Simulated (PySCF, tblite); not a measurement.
# C5H5ClF2Ge: geometry, infrared bands and NMR shifts

What infrared bands and NMR shifts should C5H5ClF2Ge (`FC(F)(Cl)[C]1=CC=[CH][GeH2]1`) show?

Programs: tblite 0.8.0 and PySCF 2.14.0, with density-fitted response routines of our own. Each step states its level of theory. These are calculated values for one molecule in the gas phase, unless marked as measured. Atoms are numbered from 0 throughout.

## Step 1: The molecule as given

14 atoms, charge 0, multiplicity 1; geometry from: force field or distance geometry start.

Bonds of the start (Å): F0–C1 1.39, C1–F2 1.38, C1–Cl3 1.76, C1–C4 1.50, C4–C5 1.31, C5–C6 1.41, C6–C7 1.32, C7–Ge8 1.94, Ge8–C4 1.94, C5–H9 1.12, C6–H10 1.13, C7–H11 1.05, Ge8–H12 1.52, Ge8–H13 1.52.

## Step 2: Relaxing the molecule with GFN2-xTB

The job: settings as JSON, then the geometry in Å.

```
{"job": {"kind": "relax", "xc": "GFN2-xTB", "basis": "xTB"}, "charge": 0, "multiplicity": 1}
F     -2.258900     1.279800    -1.087200
C     -2.061700     0.145200    -0.314400
F     -2.629700    -0.899300    -1.017700
Cl    -2.767900     0.280900     1.288800
C     -0.585300    -0.056800    -0.139500
C      0.141100    -1.083800    -0.515000
C      1.528700    -1.062500    -0.272300
C      2.069300    -0.015700     0.325000
Ge     0.617900     1.226000     0.670200
H     -0.371700    -1.950500    -1.008300
H      2.200700    -1.917700    -0.560200
H      3.076000     0.144300     0.575800
H      0.725700     2.521600    -0.120400
H      0.315100     1.387900     2.153100
```

The run is started by

```bash
$ OMP_NUM_THREADS=1 python probes_run.py task.json out
```

One launch serves the whole session: the jobs run in the order shown.

Standard output:

```text
step      E/eV     max force
  0    -792.40196    3.291
  1    -792.62844    1.441
  2    -792.67894    0.484
  3    -792.70488    0.392
  4    -792.71716    0.290
  5    -792.72611    0.233
  6    -792.73247    0.215
  7    -792.73819    0.197
  8    -792.74296    0.149
  9    -792.74653    0.124
 10    -792.74847    0.108
 11    -792.74947    0.079
 12    -792.75016    0.058
 13    -792.75080    0.072
 14    -792.75129    0.069
 15    -792.75156    0.049
 16    -792.75172    0.045
 17    -792.75191    0.042
 18    -792.75211    0.042
 19    -792.75225    0.026
 20    -792.75234    0.021
 21    -792.75242    0.032
 22    -792.75257    0.046
 23    -792.75276    0.055
 24    -792.75294    0.039
 25    -792.75304    0.024
 26    -792.75312    0.029
 27    -792.75321    0.035
 28    -792.75332    0.034
 29    -792.75341    0.024
 30    -792.75346    0.017
 31    -792.75349    0.014
 32    -792.75353    0.016
 33    -792.75356    0.018
 34    -792.75359    0.013
 35    -792.75361    0.010
 36    -792.75363    0.010
 37    -792.75365    0.014
 38    -792.75369    0.021
 39    -792.75375    0.025
 40    -792.75383    0.029
 41    -792.75391    0.025
 42    -792.75398    0.024
 43    -792.75404    0.019
 44    -792.75412    0.034
 45    -792.75424    0.052
 46    -792.75441    0.057
 47    -792.75459    0.047
 48    -792.75480    0.040
 49    -792.75504    0.052
 50    -792.75534    0.049
 51    -792.75566    0.043
 52    -792.75591    0.040
 53    -792.75607    0.032
 54    -792.75612    0.044
 55    -792.75626    0.026
 56    -792.75633    0.018
 57    -792.75640    0.013
 58    -792.75644    0.018
 59    -792.75648    0.017
 60    -792.75651    0.010
 61    -792.75653    0.011
 62    -792.75655    0.013
 63    -792.75657    0.015
 64    -792.75660    0.018
 65    -792.75664    0.019
 66    -792.75669    0.022
 67    -792.75674    0.021
 68    -792.75679    0.019
 69    -792.75684    0.020
 70    -792.75688    0.022
 71    -792.75693    0.021
 72    -792.75699    0.017
 73    -792.75704    0.016
 74    -792.75707    0.016
 75    -792.75710    0.011
 76    -792.75712    0.011
 77    -792.75713    0.010
 78    -792.75714    0.012
 79    -792.75715    0.009
```

Step by step: (not every step is listed)

| step | energy from step 0 (eV) | largest force (eV/Å) |
| --- | --- | --- |
| 0 | 0.0000 | 3.2913 |
| 1 | -0.2265 | 1.4415 |
| 2 | -0.2770 | 0.4842 |
| 3 | -0.3029 | 0.3920 |
| 4 | -0.3152 | 0.2897 |
| 5 | -0.3241 | 0.2330 |
| 6 | -0.3305 | 0.2154 |
| 7 | -0.3362 | 0.1973 |
| 8 | -0.3410 | 0.1485 |
| 14 | -0.3493 | 0.0686 |
| 20 | -0.3504 | 0.0214 |
| 26 | -0.3512 | 0.0285 |
| 32 | -0.3516 | 0.0158 |
| 38 | -0.3517 | 0.0212 |
| 44 | -0.3522 | 0.0336 |
| 50 | -0.3534 | 0.0493 |
| 56 | -0.3544 | 0.0185 |
| 62 | -0.3546 | 0.0133 |
| 68 | -0.3548 | 0.0191 |
| 74 | -0.3551 | 0.0157 |
| 75 | -0.3551 | 0.0113 |
| 76 | -0.3552 | 0.0106 |
| 77 | -0.3552 | 0.0102 |
| 78 | -0.3552 | 0.0119 |
| 79 | -0.3552 | 0.0094 |

Close pairs (by a distance rule), those that changed most:

| bond | before (Å) | after (Å) | change (Å) |
| --- | --- | --- | --- |
| C5–C6 | 1.409 | 1.458 | +0.049 |
| C6–H10 | 1.125 | 1.081 | -0.044 |
| C1–Cl3 | 1.757 | 1.801 | +0.044 |
| C5–H9 | 1.121 | 1.080 | -0.041 |
| C1–C4 | 1.500 | 1.463 | -0.038 |
| C1–F2 | 1.381 | 1.344 | -0.037 |
| F0–C1 | 1.387 | 1.353 | -0.034 |
| Ge8–H13 | 1.522 | 1.495 | -0.027 |

The final coordinates are the input of the step that follows.

## Step 3: Harmonic vibrations with GFN2-xTB

The job: settings as JSON, then the geometry in Å.

```
{"job": {"kind": "ir", "xc": "GFN2-xTB", "basis": "xTB"}, "charge": 0, "multiplicity": 1}
F     -2.288371     1.394144    -0.771299
C     -2.005239     0.145917    -0.331966
F     -2.626332    -0.696036    -1.175415
Cl    -2.771946    -0.018031     1.289613
C     -0.562382    -0.051543    -0.194394
C      0.126881    -1.151146    -0.516674
C      1.557404    -1.114218    -0.236176
C      2.056525    -0.011390     0.334685
Ge     0.613486     1.281587     0.612946
H     -0.313258    -2.029976    -0.964512
H      2.156341    -1.975245    -0.496200
H      3.100861     0.089785     0.573446
H      0.697772     2.547400    -0.178124
H      0.257580     1.588276     2.031902
```

Standard output:

```text
mode    cm-1     km/mol
  1      21.2      0.05
  2      82.9      0.40
  3     108.4      2.07
  4     185.8      1.07
  5     263.8      7.57
  6     280.8      7.14
  7     332.9      7.94
  8     352.7      0.25
  9     366.3     11.28
 10     391.0      1.19
 11     469.0     14.64
 12     491.9     25.57
 13     552.9     74.38
 14     570.3      5.43
 15     588.7     11.62
 16     606.8     10.28
 17     724.7    119.46
 18     741.1     51.01
 19     773.9     51.19
 20     806.1    151.33
 21     880.6      2.98
 22     909.9      0.40
 23     954.2     81.74
 24    1005.7     88.41
 25    1037.6     72.92
 26    1101.0     39.47
 27    1219.9    109.48
 28    1232.2     44.12
 29    1289.0      1.18
 30    1554.3      3.94
 31    1640.4     16.32
 32    2012.9    150.51
 33    2067.0    355.12
 34    3066.6     20.47
 35    3079.1     28.29
 36    3103.5     24.07
```

The strongest bands and the atoms that carry them (share of the mass-weighted mode):

| cm⁻¹ | km/mol | atoms |
| --- | --- | --- |
| 553 | 74.4 | H13 29 %, H12 26 %, C5 12 % |
| 725 | 119.5 | C1 24 %, C7 23 %, C4 15 %, H11 10 % |
| 806 | 151.3 | H12 47 %, H13 46 % |
| 954 | 81.7 | C4 31 %, C1 26 %, F2 18 %, F0 11 % |
| 1006 | 88.4 | C1 35 %, C5 17 % |
| 1220 | 109.5 | C4 35 %, C1 34 %, H9 17 % |
| 2013 | 150.5 | H12 50 %, H13 49 % |
| 2067 | 355.1 | H13 50 %, H12 49 % |

## Step 4: Shielding tensors: PBE0/pcSseg-1

Same as in step 3 but for these lines:

```diff
@@ -1,2 +1,2 @@
-{"job": {"kind": "ir", "xc": "GFN2-xTB", "basis": "xTB"}, "charge": 0, "multiplicity": 1}
+{"job": {"kind": "nmr", "xc": "PBE0", "basis": "pcSseg-1"}, "charge": 0, "multiplicity": 1}
 F     -2.288371     1.394144    -0.771299
```

With the program's defaults for keys left out, this is: GIAO PBE0/pcSseg-1 NMR shielding, non-relativistic, gas phase.

Standard output:

```text
coarse grid: 62592 points
cycle   1  E = -2929.1080637616  dE =  8.282e-01  |g| = 1.168e+00  |ddm| = 3.821e+00
cycle   2  E = -2928.9261587621  dE =  1.819e-01  |g| = 1.534e+00  |ddm| = 1.566e+00
cycle   3  E = -2929.2641538072  dE = -3.380e-01  |g| = 2.332e-01  |ddm| = 1.120e+00
cycle   4  E = -2929.2735308011  dE = -9.377e-03  |g| = 1.076e-01  |ddm| = 2.869e-01
cycle   5  E = -2929.2760848662  dE = -2.554e-03  |g| = 2.447e-02  |ddm| = 9.965e-02
cycle   6  E = -2929.2761972754  dE = -1.124e-04  |g| = 4.851e-03  |ddm| = 1.986e-02
cycle   7  E = -2929.2762016273  dE = -4.352e-06  |g| = 1.325e-03  |ddm| = 5.948e-03
final grid: 130896 points
cycle   8  E = -2929.2762153624  dE =  3.152e-07  |g| = 1.791e-03  |ddm| = 3.699e-03
cycle   9  E = -2929.2762141165  dE =  1.246e-06  |g| = 2.834e-03  |ddm| = 4.356e-03
cycle  10  E = -2929.2762161029  dE = -1.986e-06  |g| = 3.902e-04  |ddm| = 2.726e-03
cycle  11  E = -2929.2762161392  dE = -3.625e-08  |g| = 5.779e-05  |ddm| = 3.726e-04
cycle  12  E = -2929.2762161399  dE = -6.989e-10  |g| = 9.227e-06  |ddm| = 6.014e-05
converged SCF energy = -2929.2762161399

GIAO shielding tensors (ppm)
atom      isotropic    diamagn.    paramagn.     s11        s22        s33       span
  0 F      214.826     472.701    -257.875    132.212    228.113    284.152    151.940
  1 C       47.815     236.643    -188.828     37.063     47.379     59.002     21.939
  2 F      246.026     471.504    -225.479    168.030    256.441    313.607    145.577
  3 Cl     526.113    1145.845    -619.732    251.115    334.621    992.604    741.489
  4 C       38.274     266.907    -228.633    -46.260     30.616    130.466    176.725
  5 C       41.119     249.465    -208.346    -58.177     36.026    145.509    203.687
  6 C       33.959     253.370    -219.411    -79.821     42.421    139.277    219.099
  7 C       43.917     259.640    -215.724    -67.101     34.049    164.803    231.905
  8 Ge    1474.244    2753.930   -1279.686   1363.157   1458.265   1601.310    238.153
  9 H       24.581      31.512      -6.931     21.801     22.810     29.133      7.332
 10 H       24.507      29.714      -5.206     22.741     23.101     27.681      4.940
 11 H       24.911      30.227      -5.316     23.628     24.508     26.598      2.970
 12 H       26.929      28.207      -1.278     19.834     22.313     38.641     18.807
 13 H       26.829      27.940      -1.111     19.789     22.793     37.904     18.115
```

Run time: 50 s. Hardware: 1 thread of Intel Xeon at 2.60GHz, shared host; peak memory 1 GiB.

The references, computed at this level on geometries of the same kind, shield at (ppm): 1H TMS 31.72, 13C TMS 186.9, 19F CFCl3 170.9, 73Ge GeMe4 1331, 35Cl HCl 950. Their shielding less the atom's gives the shift. The references are single molecules in the gas phase, so shifts against H2O, NH3, PH3, H3PO4 or CFCl3 are not on the usual liquid scales and can be off by tens of ppm. Atoms listed in one row are averaged.

| atoms | environment | σ (ppm) | δ (ppm) |
| --- | --- | --- | --- |
| C6 | alkene CH | 34.0 | 153.0 |
| C4 | fully substituted alkene carbon | 38.3 | 148.7 |
| C5 | alkene CH | 41.1 | 145.8 |
| C7 | alkene CH | 43.9 | 143.0 |
| C1 | allylic fully substituted sp3 carbon bonded to Cl and 2 F | 47.8 | 139.1 |
| H10 | hydrogen on an alkene CH | 24.51 | 7.21 |
| H9 | hydrogen on an alkene CH | 24.58 | 7.14 |
| H11 | hydrogen on an alkene CH | 24.91 | 6.81 |
| H12, H13 | hydrogen on a germanium bonded to 2 C, in a 5-membered ring | 26.88 | 4.84 |
| F0, F2 | fluorine of a CF2 group | 230.4 | -59.5 |
| Cl3 | chlorine bonded to C | 526 | 424 |
| Ge8 | germanium bonded to 2 C, 2 H, in a 5-membered ring | 1474 | -143 |

Charges from the same density, by scheme (e):

| atoms | Mulliken | IAO | Hirshfeld | ESP fit |
| --- | --- | --- | --- | --- |
| F0, F2 | -0.26 | -0.27 | -0.09 | -0.08 |
| C1 | 0.60 | 0.57 | 0.20 | 0.07 |
| Cl3 | -0.10 | -0.09 | -0.08 | -0.07 |
| C4 | -0.57 | -0.29 | -0.13 | -0.11 |
| C5 | 0.02 | -0.12 | -0.03 | 0.00 |
| C6 | -0.05 | -0.14 | -0.04 | -0.18 |
| C7 | -0.40 | -0.38 | -0.13 | -0.35 |
| Ge8 | 0.68 | 0.64 | 0.33 | 0.41 |

Mayer bond orders: F0–C1 0.97, C1–F2 1.01, C1–Cl3 1.04, C1–C4 1.00, C4–C5 1.73, C5–C6 1.10, C6–C7 1.78, C7–Ge8 0.88, Ge8–C4 0.77.

Ring of atoms C4, C5, C6, C7, Ge8: NICS(0) 0.1, NICS(1) -2.1, NICS(1)zz 1.8 ppm (means of both faces).

The fields below are evaluated on a grid from the run's orbitals.

Frontier orbitals at PBE0/pcSseg-1, with the share of their density that lies nearest to each atom:

| orbital | energy (eV) | lies on |
| --- | --- | --- |
| HOMO | -7.26 | C4, C7 about 27 % each; C5, C6 about 14 % each; Cl3 8 % |
| LUMO | -2.13 | C4, C5, C7 about 19 % each; C6 12 % |

ELF in a plane through or near 9 of the atoms.

Ten even steps from '0' (0.00) to '9' (1.00):
```
0000000000000000000000000000
0000000000000000000000000000
0000000000000000000000000000
0000000000001100000000000000
0000000000123321000000000000
0000000001221232000000000000
0000011113326412100000000000
0001899857636624201221000000
0003999966932148412321000000
0002999933521774772430000000
0000355568711538585330000000
0000000252285587555764200000
0000003894392825105778420000
0000029999546998006887310000
0000029999118999303553100000
0000002783007999500000000000
0000000000003897100000000000
0000000000000000000000000000
0000000000000000000000000000
0000000000000000000000000000
```
The map spans 11.4 Å across and 9.8 Å up, centred on the molecule. Atoms in the plane (x, y in Å): C1 (2.0, -0.2), C4 (0.6, -0.2), C5 (-0.2, -1.2), C6 (-1.7, -1.0), C7 (-2.1, 0.3), Ge8 (-0.5, 1.5), H9 (0.1, -2.3), H10 (-2.4, -1.8), H11 (-3.1, 0.6).

On the surface of density 0.002 e/bohr³ the electrostatic potential runs from -0.67 V near F0 to 1.38 V near Ge8.

## Step 5: Outcome

```
                                                                 quantity                                  value
                                strongest single infrared mode (GFN2-xTB)                  2067 cm⁻¹, 355 km/mol
                                             zero-point energy (GFN2-xTB)                          49.8 kcal/mol
                                   13C shifts against TMS (PBE0/pcSseg-1)  153.0, 148.7, 145.8, 143.0, 139.1 ppm
   1H shifts against TMS (PBE0/pcSseg-1, means over atoms taken as alike)             7.21, 7.14, 6.81, 4.84 ppm
19F shifts against CFCl3 (PBE0/pcSseg-1, means over atoms taken as alike)                              -59.5 ppm
                                  35Cl shifts against HCl (PBE0/pcSseg-1)                                424 ppm
                                73Ge shifts against GeMe4 (PBE0/pcSseg-1)                               -143 ppm
                                    surface potential, least and greatest                     -0.67 V and 1.38 V
```

Relaxing lowered the energy by 0.355 eV in 79 steps; the close pair that moved most is C5–C6, from 1.409 to 1.458 Å. All 36 modes are real, so the xTB geometry is a minimum. The strongest single mode, at 2067 cm⁻¹, moves mainly H13 and H12. GFN2-xTB is a fitted tight-binding method: band positions and strengths are rough. Its intensities can rank the bands wrongly. At PBE0/pcSseg-1: The largest span, 741 ppm, is at Cl3, where the paramagnetic term is -620 ppm. At PBE0/pcSseg-1, counted by nearest atom on the grid, the HOMO lies on C4, C7 about 27 % each; C5, C6 about 14 % each, the LUMO on C4, C5, C7 about 19 % each; C6 12 %. Spin-orbit coupling is left out, which matters for shieldings and couplings at and beside the heavy atoms.
